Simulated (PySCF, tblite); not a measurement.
# C₈H₁₄BP: geometry, infrared bands and NMR shifts

Wanted: the infrared bands and NMR shifts of C₈H₁₄BP (`C#C/C(=C\[BH2-][PH3+])C1CCC1`), by calculation.

Programs: tblite 0.8.0 and PySCF 2.14.0, with density-fitted response routines of our own. Each step states its level of theory. These are calculated values for one molecule in the gas phase, unless marked as measured. Atoms are numbered from 0 throughout.

**1. Starting geometry**

24 atoms, charge 0, multiplicity 1; geometry from: force field or distance geometry start.

Bonds of the start (Å): C0–C1 1.21, C1–C2 1.43, C2–C3 1.35, C3–B4 1.58, B4–P5 1.89, C2–C6 1.53, C6–C7 1.52, C7–C8 1.53, C8–C9 1.52, C9–C6 1.53, C0–H10 1.05, C3–H11 1.08, B4–H12 1.19, B4–H13 1.19, P5–H14 1.42, P5–H15 1.41, P5–H16 1.41, C6–H17 1.11, C7–H18 1.11, C7–H19 1.11, C8–H20 1.10, C8–H21 1.12, C9–H22 1.11, C9–H23 1.12.

**2. Relaxing the molecule with GFN2-xTB**

Job settings and geometry (Å):

```
{"job": {"kind": "relax", "xc": "GFN2-xTB", "basis": "xTB"}, "charge": 0, "multiplicity": 1}
C      1.290300     1.914300     2.215900
C      0.703000     1.293700     1.352700
C      0.026800     0.532400     0.342000
C      0.682700     0.024800    -0.722900
B      2.244600     0.148100    -0.946500
P      3.191400    -0.921200     0.288900
C     -1.481800     0.365700     0.497900
C     -2.307200     0.754900    -0.717300
C     -2.798100    -0.692000    -0.837300
C     -1.983800    -1.079400     0.388500
H      1.783400     2.466000     2.964700
H      0.135100    -0.525200    -1.477100
H      2.502000    -0.225300    -2.043700
H      2.587300     1.287500    -0.854900
H      3.632900    -0.107400     1.361700
H      2.353600    -1.935000     0.799100
H      4.310000    -1.498900    -0.341600
H     -1.874200     0.843900     1.424600
H     -1.720100     1.076500    -1.598400
H     -3.130900     1.455200    -0.460100
H     -2.450100    -1.179100    -1.763000
H     -3.898300    -0.781000    -0.663500
H     -2.613500    -1.366800     1.256500
H     -1.196700    -1.832100     0.147300
```

On the command line:

```console
$ OMP_NUM_THREADS=1 python probes_run.py task.json out
```

The driver reads the jobs from task.json and runs them one after another.

The log of the run:

```text
step      E/eV     max force
  0    -758.48500    1.360
  1    -758.64797    2.078
  2    -758.73971    3.470
  3    -758.93250    1.025
  4    -759.02427    1.084
  5    -759.06470    0.547
  6    -759.08918    0.314
  7    -759.10559    0.333
  8    -759.11591    0.220
  9    -759.12337    0.170
 10    -759.12967    0.185
 11    -759.13429    0.209
 12    -759.13703    0.128
 13    -759.13881    0.100
 14    -759.14041    0.095
 15    -759.14202    0.110
 16    -759.14351    0.089
 17    -759.14487    0.101
 18    -759.14637    0.099
 19    -759.14828    0.136
 20    -759.15075    0.151
 21    -759.15374    0.144
 22    -759.15699    0.127
 23    -759.16022    0.138
 24    -759.16348    0.130
 25    -759.16707    0.187
 26    -759.17145    0.201
 27    -759.17681    0.168
 28    -759.18233    0.171
 29    -759.18682    0.130
 30    -759.19037    0.166
 31    -759.19331    0.161
 32    -759.19585    0.128
 33    -759.19788    0.116
 34    -759.19935    0.119
 35    -759.20058    0.118
 36    -759.20190    0.099
 37    -759.20335    0.069
 38    -759.20417    0.058
 39    -759.20486    0.065
 40    -759.20569    0.079
 41    -759.20662    0.070
 42    -759.20749    0.063
 43    -759.20815    0.069
 44    -759.20870    0.063
 45    -759.20923    0.052
 46    -759.20973    0.048
 47    -759.21015    0.046
 48    -759.21051    0.044
 49    -759.21087    0.043
 50    -759.21128    0.046
 51    -759.21176    0.047
 52    -759.21219    0.038
 53    -759.21254    0.041
 54    -759.21283    0.043
 55    -759.21310    0.042
 56    -759.21335    0.042
 57    -759.21355    0.028
 58    -759.21368    0.020
 59    -759.21378    0.020
 60    -759.21388    0.019
 61    -759.21397    0.024
 62    -759.21407    0.028
 63    -759.21418    0.022
 64    -759.21429    0.024
 65    -759.21441    0.025
 66    -759.21454    0.024
 67    -759.21466    0.024
 68    -759.21478    0.029
 69    -759.21491    0.032
 70    -759.21508    0.028
 71    -759.21530    0.030
 72    -759.21551    0.028
 73    -759.21569    0.028
 74    -759.21584    0.028
 75    -759.21602    0.025
 76    -759.21622    0.032
 77    -759.21644    0.041
 78    -759.21668    0.041
 79    -759.21697    0.046
 80    -759.21737    0.054
 81    -759.21793    0.056
 82    -759.21850    0.054
 83    -759.21891    0.045
 84    -759.21917    0.060
 85    -759.21951    0.043
 86    -759.21989    0.030
 87    -759.22016    0.027
 88    -759.22037    0.026
 89    -759.22052    0.028
 90    -759.22071    0.032
 91    -759.22088    0.028
 92    -759.22099    0.021
 93    -759.22107    0.017
 94    -759.22116    0.019
 95    -759.22128    0.026
 96    -759.22144    0.028
 97    -759.22161    0.030
 98    -759.22176    0.032
 99    -759.22193    0.029
100    -759.22215    0.029
101    -759.22241    0.033
102    -759.22268    0.039
103    -759.22295    0.035
104    -759.22317    0.029
105    -759.22331    0.022
106    -759.22338    0.045
107    -759.22344    0.037
108    -759.22347    0.019
109    -759.22352    0.014
110    -759.22358    0.014
111    -759.22364    0.019
112    -759.22370    0.021
113    -759.22377    0.017
114    -759.22384    0.021
115    -759.22390    0.020
116    -759.22397    0.020
117    -759.22406    0.024
118    -759.22420    0.030
119    -759.22440    0.035
120    -759.22466    0.052
121    -759.22496    0.056
122    -759.22525    0.042
123    -759.22551    0.030
124    -759.22575    0.036
125    -759.22597    0.035
126    -759.22616    0.039
127    -759.22633    0.030
128    -759.22646    0.019
129    -759.22655    0.018
130    -759.22662    0.024
131    -759.22668    0.025
132    -759.22676    0.023
133    -759.22688    0.024
134    -759.22701    0.028
135    -759.22718    0.030
136    -759.22740    0.033
137    -759.22768    0.044
138    -759.22796    0.042
139    -759.22822    0.039
140    -759.22844    0.032
141    -759.22857    0.057
142    -759.22875    0.027
143    -759.22893    0.029
144    -759.22927    0.037
145    -759.22953    0.035
146    -759.22984    0.031
147    -759.23004    0.026
148    -759.23019    0.027
149    -759.23036    0.032
150    -759.23054    0.029
151    -759.23068    0.021
152    -759.23078    0.018
153    -759.23085    0.017
154    -759.23091    0.016
155    -759.23096    0.010
156    -759.23098    0.008
```

Relaxation path: (not every step is listed)

| step | energy from step 0 (eV) | largest force (eV/Å) |
| --- | --- | --- |
| 0 | 0.0000 | 1.3604 |
| 1 | -0.1630 | 2.0783 |
| 2 | -0.2547 | 3.4703 |
| 3 | -0.4475 | 1.0253 |
| 4 | -0.5393 | 1.0843 |
| 5 | -0.5797 | 0.5475 |
| 6 | -0.6042 | 0.3140 |
| 7 | -0.6206 | 0.3334 |
| 8 | -0.6309 | 0.2197 |
| 22 | -0.6720 | 0.1269 |
| 36 | -0.7169 | 0.0990 |
| 50 | -0.7263 | 0.0456 |
| 64 | -0.7293 | 0.0245 |
| 78 | -0.7317 | 0.0410 |
| 92 | -0.7360 | 0.0207 |
| 106 | -0.7384 | 0.0454 |
| 120 | -0.7397 | 0.0518 |
| 134 | -0.7420 | 0.0282 |
| 148 | -0.7452 | 0.0275 |
| 151 | -0.7457 | 0.0211 |
| 152 | -0.7458 | 0.0176 |
| 153 | -0.7459 | 0.0172 |
| 154 | -0.7459 | 0.0159 |
| 155 | -0.7460 | 0.0105 |
| 156 | -0.7460 | 0.0084 |

Close pairs (by a distance rule), those that changed most:

| bond | before (Å) | after (Å) | change (Å) |
| --- | --- | --- | --- |
| P5–H14 | 1.417 | 1.379 | -0.038 |
| B4–P5 | 1.888 | 1.926 | +0.038 |
| C8–H21 | 1.117 | 1.088 | -0.029 |
| C9–H23 | 1.115 | 1.089 | -0.027 |
| P5–H15 | 1.411 | 1.384 | -0.026 |
| C6–C7 | 1.520 | 1.546 | +0.026 |
| C3–B4 | 1.583 | 1.607 | +0.025 |
| C7–H19 | 1.111 | 1.088 | -0.023 |

The next job starts from the end point, and lists it.

**3. Harmonic vibrations with GFN2-xTB**

Job settings and geometry (Å):

```
{"job": {"kind": "ir", "xc": "GFN2-xTB", "basis": "xTB"}, "charge": 0, "multiplicity": 1}
C      1.283899     1.948897     2.074148
C      0.755718     1.289642     1.218013
C      0.089044     0.510854     0.241689
C      0.754250     0.017919    -0.814789
B      2.319662     0.225289    -1.113957
P      3.082900    -0.841089     0.297076
C     -1.386115     0.315603     0.476355
C     -2.326384     0.767453    -0.664526
C     -2.967916    -0.627081    -0.691588
C     -1.929145    -1.122947     0.324522
H      1.749889     2.545788     2.800612
H      0.164410    -0.552026    -1.525491
H      2.695573    -0.269564    -2.131101
H      2.720852     1.333027    -0.940045
H      2.723857    -0.542658     1.594252
H      2.737178    -2.181298     0.328654
H      4.443746    -1.021008     0.522013
H     -1.663843     0.759158     1.435076
H     -1.791895     1.022759    -1.577540
H     -2.996701     1.585790    -0.408736
H     -2.946101    -1.128434    -1.657646
H     -3.988367    -0.644002    -0.313485
H     -2.335764    -1.558189     1.235984
H     -1.200482    -1.814120    -0.096264
```

The log of the run:

```text
mode    cm-1     km/mol
  1      30.2      2.24
  2      38.0      1.99
  3      56.1      2.70
  4      91.3      3.16
  5     120.2      1.81
  6     145.1     11.11
  7     159.1      0.38
  8     202.3      1.03
  9     227.4      5.49
 10     300.0      6.60
 11     319.9      1.45
 12     330.3      6.20
 13     415.6      4.54
 14     431.8      2.74
 15     513.1      3.28
 16     545.2      8.95
 17     593.6      0.25
 18     636.3      5.97
 19     668.0      8.13
 20     688.3     18.70
 21     755.1      1.80
 22     791.6      3.73
 23     811.3      0.68
 24     818.3      0.19
 25     857.1      4.44
 26     905.1     17.08
 27     934.1     36.49
 28     973.2    205.01
 29     994.3      0.13
 30    1010.3     15.63
 31    1044.7      0.12
 32    1057.9     65.08
 33    1064.8      4.27
 34    1068.5      0.43
 35    1105.5     32.42
 36    1107.0      0.78
 37    1111.6     28.63
 38    1158.6      3.82
 39    1182.2     45.88
 40    1190.7      0.10
 41    1192.6      0.38
 42    1234.9      0.44
 43    1247.6      0.17
 44    1254.3      1.70
 45    1261.6      0.01
 46    1276.6      1.13
 47    1348.8      0.91
 48    1473.7      0.17
 49    1476.6      0.05
 50    1496.2      0.41
 51    1621.0     10.88
 52    2236.5      5.20
 53    2300.8    269.58
 54    2364.2    145.45
 55    2413.2     92.35
 56    2437.3    156.53
 57    2444.5    116.65
 58    2958.5     23.18
 59    2987.6      6.81
 60    2998.0     13.18
 61    3005.3     28.33
 62    3009.7     78.41
 63    3015.2     47.35
 64    3016.2    107.89
 65    3022.4     70.01
 66    3387.6      1.03
```

Which atoms move in the most intense modes:

| cm⁻¹ | km/mol | atoms |
| --- | --- | --- |
| 973 | 205.0 | H12 39 %, B4 18 %, H13 10 % |
| 2301 | 269.6 | H16 95 % |
| 2364 | 145.4 | H15 94 % |
| 2413 | 92.3 | H14 95 % |
| 2437 | 156.5 | H12 72 %, H13 18 % |
| 2444 | 116.7 | H13 75 %, H12 20 % |
| 3010 | 78.4 | H20 38 %, H19 26 %, H23 22 % |
| 3016 | 107.9 | H21 45 %, H18 27 % |

**4. NMR shieldings: PBE0/pcSseg-1**

Settings changed since step 3:

```diff
@@ -1,2 +1,2 @@
-{"job": {"kind": "ir", "xc": "GFN2-xTB", "basis": "xTB"}, "charge": 0, "multiplicity": 1}
+{"job": {"kind": "nmr", "xc": "PBE0", "basis": "pcSseg-1"}, "charge": 0, "multiplicity": 1}
 C      1.283899     1.948897     2.074148
```

With the program's defaults for keys left out, this is: GIAO PBE0/pcSseg-1 NMR shielding, non-relativistic, gas phase.

The log of the run:

```text
coarse grid: 20080 points
cycle   1  E = -678.5773000713  dE =  1.354e+00  |g| = 5.435e-01  |ddm| = 4.609e+00
cycle   2  E = -678.5574260439  dE =  1.987e-02  |g| = 6.079e-01  |ddm| = 1.548e+00
cycle   3  E = -678.6627628840  dE = -1.053e-01  |g| = 1.510e-01  |ddm| = 8.816e-01
cycle   4  E = -678.6681404751  dE = -5.378e-03  |g| = 5.655e-02  |ddm| = 1.947e-01
cycle   5  E = -678.6688719653  dE = -7.315e-04  |g| = 2.192e-02  |ddm| = 6.291e-02
cycle   6  E = -678.6689766405  dE = -1.047e-04  |g| = 7.697e-03  |ddm| = 2.623e-02
cycle   7  E = -678.6689908536  dE = -1.421e-05  |g| = 1.848e-03  |ddm| = 9.171e-03
cycle   8  E = -678.6689917360  dE = -8.824e-07  |g| = 2.303e-04  |ddm| = 2.276e-03
final grid: 188008 points
cycle   9  E = -678.7332505500  dE = -7.705e-05  |g| = 9.203e-03  |ddm| = 1.053e-01
cycle  10  E = -678.7332424670  dE =  8.083e-06  |g| = 1.078e-02  |ddm| = 2.414e-02
cycle  11  E = -678.7332732952  dE = -3.083e-05  |g| = 1.900e-03  |ddm| = 1.309e-02
cycle  12  E = -678.7332741524  dE = -8.572e-07  |g| = 6.702e-04  |ddm| = 2.276e-03
cycle  13  E = -678.7332742566  dE = -1.042e-07  |g| = 1.864e-04  |ddm| = 7.255e-04
cycle  14  E = -678.7332742648  dE = -8.180e-09  |g| = 5.477e-05  |ddm| = 2.730e-04
cycle  15  E = -678.7332742654  dE = -6.328e-10  |g| = 2.584e-05  |ddm| = 8.315e-05
converged SCF energy = -678.7332742654

GIAO shielding tensors (ppm)
atom      isotropic    diamagn.    paramagn.     s11        s22        s33       span
  0 C       91.513     261.272    -169.759     45.480     53.620    175.440    129.961
  1 C       94.865     252.872    -158.007    -14.217      1.177    297.636    311.853
  2 C       35.877     259.577    -223.700    -88.656     52.989    143.297    231.954
  3 C       32.464     252.620    -220.156    -97.894     12.790    182.496    280.390
  4 B      143.912     186.595     -42.684    137.189    139.452    155.095     17.906
  5 P      505.762     966.398    -460.636    477.363    492.668    547.256     69.892
  6 C      144.957     243.093     -98.137    129.115    146.187    159.568     30.453
  7 C      154.185     249.552     -95.367    133.184    149.888    179.482     46.298
  8 C      170.615     253.597     -82.982    161.697    168.895    181.254     19.557
  9 C      154.559     248.210     -93.651    133.717    151.037    178.923     45.207
 10 H       28.398      35.356      -6.958     24.757     25.421     35.016     10.259
 11 H       24.292      33.486      -9.193     18.875     23.573     30.428     11.553
 12 H       29.838      28.285       1.553     26.312     28.881     34.322      8.010
 13 H       29.312      27.932       1.380     26.786     28.310     32.840      6.053
 14 H       27.263      30.336      -3.074     21.396     27.145     33.247     11.851
 15 H       28.518      29.585      -1.066     24.289     25.921     35.345     11.056
 16 H       28.075      27.099       0.976     23.513     23.964     36.748     13.235
 17 H       28.618      32.871      -4.254     24.108     29.275     32.470      8.362
 18 H       29.728      30.944      -1.215     27.163     29.145     32.877      5.715
 19 H       29.195      30.153      -0.957     25.884     26.981     34.721      8.838
 20 H       29.781      29.668       0.113     25.988     27.441     35.915      9.926
 21 H       29.726      29.166       0.560     26.551     26.917     35.709      9.157
 22 H       29.305      30.683      -1.378     26.178     27.125     34.611      8.433
 23 H       29.911      31.990      -2.079     27.200     29.618     32.915      5.715
```

Wall time 2.3 min (1 thread of Arm Neoverse N1, shared host); peak memory 1.1 GiB.

Shifts follow as δ = σ(reference) − σ, with reference shieldings (ppm) from runs at the same level and on the same kind of geometry: 1H TMS 31.72, 13C TMS 186.9, 31P H3PO4 318.4, 11B BF3·OEt2 100.1. The references are single molecules in the gas phase, so shifts against H2O, NH3, PH3, H3PO4 or CFCl3 are not on the usual liquid scales and can be off by tens of ppm. Atoms listed in one row are averaged.

| atoms | environment | σ (ppm) | δ (ppm) | δ scaled to CDCl3 |
| --- | --- | --- | --- | --- |
| C3 | alkene CH | 32.5 | 154.5 | 148.8 |
| C2 | fully substituted alkene carbon | 35.9 | 151.0 | 145.5 |
| C0 | terminal alkyne carbon | 91.5 | 95.4 | 91.2 |
| C1 | alkyne carbon | 94.9 | 92.1 | 87.9 |
| C6 | allylic sp3 CH | 145.0 | 42.0 | 39.0 |
| C7, C9 | sp3 CH2 in a ring | 154.4 | 32.6 | 29.9 |
| C8 | sp3 CH2 in a ring | 170.6 | 16.3 | 14.0 |
| H11 | hydrogen on an alkene CH | 24.29 | 7.42 | 7.11 |
| H14, H15, H16 | hydrogen on a phosphorus bonded to B | 27.95 | 3.77 | – |
| H10 | hydrogen on a terminal alkyne carbon | 28.40 | 3.32 | 3.23 |
| H17 | hydrogen on an allylic sp3 CH | 28.62 | 3.10 | 3.03 |
| H19, H22 | hydrogen on an sp3 CH2 in a ring | 29.25 | 2.47 | 2.43 |
| H12, H13 | hydrogen on a boron bonded to C, P | 29.58 | 2.14 | – |
| H21 | hydrogen on an sp3 CH2 in a ring | 29.73 | 1.99 | 1.98 |
| H20 | hydrogen on an sp3 CH2 in a ring | 29.78 | 1.94 | 1.93 |
| H18, H23 | hydrogen on an sp3 CH2 in a ring | 29.82 | 1.90 | 1.89 |
| B4 | boron bonded to C, P, 2 H | 143.9 | -43.8 | – |
| P5 | phosphorus bonded to B, 3 H | 505.8 | -187.4 | – |

The scaled column applies a straight-line fit of computed shieldings to shifts measured in CDCl3 (root-mean-square error 0.16 ppm for H, 1.9 ppm for C).

The run also stored atomic charges by several schemes (e):

| atoms | Mulliken | IAO | Hirshfeld | ESP fit |
| --- | --- | --- | --- | --- |
| C0 | -0.40 | -0.27 | -0.12 | -0.48 |
| C1 | 0.36 | -0.02 | -0.03 | 0.15 |
| C2 | -0.23 | -0.03 | 0.00 | -0.44 |
| C3 | -0.24 | -0.23 | -0.09 | 0.06 |
| B4 | -0.14 | -0.47 | -0.10 | -0.17 |
| P5 | 0.09 | 0.59 | 0.31 | 0.37 |
| C6 | -0.26 | -0.11 | -0.02 | 0.37 |
| C7, C9 | -0.13 | -0.26 | -0.07 | -0.11 |
| C8 | -0.23 | -0.27 | -0.07 | -0.17 |

Mayer bond orders: C0–C1 2.37, C1–C2 1.07, C2–C3 1.79, C3–B4 0.88, B4–P5 0.72, C2–C6 1.00, C6–C7 1.01, C7–C8 1.05, C8–C9 1.05, C9–C6 1.01.

Ring of atoms C6, C7, C8, C9: NICS(0) 1.0, NICS(1) 0.4, NICS(1)zz 3.6 ppm (means of both faces).

The fields below are evaluated on a grid from the run's orbitals.

Frontier orbitals at PBE0/pcSseg-1, with the share of their density that lies nearest to each atom:

| orbital | energy (eV) | lies on |
| --- | --- | --- |
| HOMO | -6.41 | C3 26 %; C0, C2 about 20 % each; C1 7 % |
| LUMO | -0.81 | C3 23 %; C2 18 %; C0 14 % |

ELF in a plane through or near 7 of the atoms.

Ten even steps from ' ' (0.00) to '@' (1.00):
```
                                                        
                                                        
                ..--..                                  
              ..@@@@@@::..                              
              ::@@@@@@##++==..                          
                ##%%----##**::    ..                    
                ==****%%##**....%%##                    
                ..++%%..****..==%%##                    
                    ==**%%******::**--..                
          ..::--==::  ..++..==%%--**--++==##%%++        
      ::****++==**%%::++%%%%==..::..++==++@@@@##..      
      ++%%%%##==**%%--**++**++      ==**##++--..        
      ..++++==++##++..::==%%%%..    ##@@@@%%..          
            ........      **##      **@@@@@@..          
                                      --==..            
                                                        
                                                        
                                                        
                                                        
                                                        
```
The map spans 14.1 Å across and 12.3 Å up, centred on the molecule. Atoms in the plane (x, y in Å): C0 (-1.6, 2.7), C1 (-0.9, 1.7), C2 (-0.1, 0.5), C6 (1.3, 0.7), C8 (3.1, -0.6), H10 (-2.2, 3.5), H20 (3.2, -1.6).

On the surface of density 0.002 e/bohr³ the electrostatic potential runs from -1.22 to 1.35 V.

**5. What came out**

```
                                                               quantity                                                     value
                              strongest single infrared mode (GFN2-xTB)                                     2301 cm⁻¹, 270 km/mol
                                           zero-point energy (GFN2-xTB)                                            118.6 kcal/mol
13C shifts against TMS (PBE0/pcSseg-1, means over atoms taken as alike)            154.5, 151.0, 95.4, 92.1, 42.0, 32.6, 16.3 ppm
 1H shifts against TMS (PBE0/pcSseg-1, means over atoms taken as alike)  7.42, 3.77, 3.32, 3.10, 2.47, 2.14, 1.99, 1.94, 1.90 ppm
                            11B shifts against BF3·OEt2 (PBE0/pcSseg-1)                                                 -43.8 ppm
                               31P shifts against H3PO4 (PBE0/pcSseg-1)                                                -187.4 ppm
                                  surface potential, least and greatest                                        -1.22 V and 1.35 V
```

**Reading.** Relaxing lowered the energy by 0.746 eV in 156 steps; the close pair that moved most is P5–H14, from 1.417 to 1.379 Å. All 66 modes are real, so the xTB geometry is a minimum. The strongest single mode, at 2301 cm⁻¹, moves mainly H16. Unscaled tight-binding wavenumbers are off by several per cent, some by more. Its intensities can rank the bands wrongly. H11 (hydrogen on an alkene CH) lies farthest downfield among hydrogen, at 7.42 ppm; attached to an sp2 carbon and in the plane of the double bond. At PBE0/pcSseg-1: Shielding is most anisotropic at C1 (span 312 ppm, paramagnetic term -158 ppm). At PBE0/pcSseg-1, counted by nearest atom on the grid, the HOMO lies on C3 26 %; C0, C2 about 20 % each, the LUMO on C3 23 %; C2 18 %.
